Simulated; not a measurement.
# Sn2Br3: a trial structure relaxed, part 2 of 2

Aim: relax Sn2Br3 from this start, A-type sesquioxide type (P-3m1, No. 164), and see where it ends.

DFT PBE, scalar-relativistic, plane waves, PAW.

**4. The relaxation**

input.yaml reads:

```yaml
crystal:
  lattice:
    - [4.7186956696, 0.0, 0.0]
    - [-2.3593478348, 4.0865103226, 0.0]
    - [0.0, 0.0, 9.5804859391]
  atoms:
    - { symbol: Sn, position: [0.3333333333, 0.6666666667, 0.1806691661] }
    - { symbol: Sn, position: [0.6666666667, 0.3333333333, 0.8193308339] }
    - { symbol: Br, position: [0.0, 0.0, 0.0] }
    - { symbol: Br, position: [0.3333333333, 0.6666666667, 0.6829098324] }
    - { symbol: Br, position: [0.6666666667, 0.3333333333, 0.3170901676] }
basis:
  ecutwfc: 420
kpoints:
  mp_grid: { grid: [12, 12, 4] }
hamiltonian:
  xc: pbe
scf:
  occupations: { method: gaussian, width: 0.1 }
output:
  forces: true
  stress: true
  eigenvalues: true
relax:
  adjacent_minimum: "off"
  f_tol: 0.01
  max_steps: 80
  cell: { stress_tol: 0.05 }
```

Command:

```
$ dft run input.yaml --threads 1 --pin off --max-ram 2560MiB --backend cpu --events-out ev --progress --plain --runs-dir out
```

Standard output (excerpt; [...] marks lines left out):

```text
Warning: RAYON_NUM_THREADS=1 ignored (pool sized by the plan → 1); use --threads N
[...]
Pseudopotentials: kind: paw
Pseudopotential: Sn, paw, valence charge 14, recommended cutoff 420 eV (normal), Sn.paw
Pseudopotential: Br, paw, valence charge 7, recommended cutoff 420 eV (normal), Br.paw
Functional definition: PBE
[...]
Crystal: 5 atoms, lattice volume = 184.740 Å³
Basis set: ecut = 420 eV, 3591 PW (Γ), exchange–correlation on 64×64×144 points (8 copies of the dense FFT grid, shifted against one another)
Bands: 30, of which v1, the nominal top of the filled ones, is band 25 counted from 1 (24 counted from 0)
Symmetry: 12 space group operations
Space group: P-3m1 (ITA 164), of the structure as read, at distance tolerance 5.7e-5 Å
k-points: 69 of 576
[...]
SCF iter   1: F=—  HF=-20400.427507 eV  |F-HF|=—  |Δ(HF+E_count)|=         —  Δρ=1.44e-3  dr2=1.30e-2  ethr=1.77e-3  ⟨swp⟩=7.6  Hψ=9582  notcnv=0
[...]
--- Stress (GPa, compression-positive) ---
       -0.020362       0.000000      -0.000000
        0.000000      -0.020362      -0.000000
       -0.000000       0.000000      -0.018460
  P = ⅓ Tr σ = -0.0197 GPa (-0.197 kbar)
--- Band table (eV; the first three rows and the last of 69) ---
[...]
--- Relaxed structure (1 steps of the walk, 1 accepted, 1 SCFs on fresh bases) ---
  F+E_penalty+E_count = -20400.42515768 eV   max|allowed force component| = 5.033e-3 eV/Å   (the final SCF, on the basis selected at the relaxed cell)
  cell:  # Å, volume = 184.7405 Å³
    - [4.718695669599294, 0.0, 0.0]
    - [-2.359347834799647, 4.086510322600611, 0.0]
    - [0.0, 0.0, 9.5804859391]
  atoms:
    - { symbol: Sn, position: [0.3333333333333333, 0.6666666666666666, 0.1806691661] }
    - { symbol: Sn, position: [0.6666666666666666, 0.3333333333333333, 0.8193308339] }
    - { symbol: Br, position: [0.0, 0.0, 0.0] }
    - { symbol: Br, position: [0.3333333333333333, 0.6666666666666666, 0.6829098324] }
    - { symbol: Br, position: [0.6666666666666666, 0.3333333333333333, 0.3170901676] }
```

Run time: 51 s. Hardware: 1 thread of Arm Neoverse V1, shared host; peak memory 0.58 GiB.

Step by step:

```
step  E - E(step 1) (eV/cell)  largest force component (eV/Å)  pressure (GPa)  volume (Å³)
   1                   0.0000                          0.0050           -0.02       184.74
   2                   0.0000                          0.0050           -0.02       184.74
```

Step 1 is the start. Step 2 repeats the geometry before it on a plane-wave basis chosen anew for that cell, so its energy need not be comparable with the rows above.

|  | before | after | change |
| --- | --- | --- | --- |
| a (Å) | 4.719 | 4.719 | 0.0 % |
| b (Å) | 4.719 | 4.719 | 0.0 % |
| c (Å) | 9.580 | 9.580 | 0.0 % |
| volume (Å³/atom) | 36.95 | 36.95 | 0.0 % |
| shortest distance (Å) | 3.022 | 3.022 | 0.0 % |
| space group (0.01 Å) | P-3m1 | P-3m1 | same |

Forces and stress were held to the start's 12 operations: a distortion of lower symmetry was not tested.

**5. Results**

What follows sums up all 2 parts. Changes of volume or cell count from the first structure of part 1.

Formation energies count from the elements, computed with the same settings in runs not shown here.

```
                          quantity                                                                       value
                              cell  a = 4.719 Å, b = 4.719 Å, c = 9.580 Å, α = 90.00°, β = 90.00°, γ = 120.00°
                       space group                                                             P-3m1 (No. 164)
                            volume                                                               36.95 Å³/atom
                   gap on the mesh                                                                none (metal)
formation energy from the elements                                                              -0.490 eV/atom
```

In words: The space group stayed P-3m1, and from the first guess the volume went from 27.46 to 36.95 Å³/atom. With -0.49 eV/atom it lies under the elements, which doesn't yet make it stable against other compounds of them. The final runs have no spin polarisation, so no magnetic state was tried and one may lie lower. Layers here are held mostly by dispersion, which this level lacks, so their spacing and the stiffness across them are unreliable there.
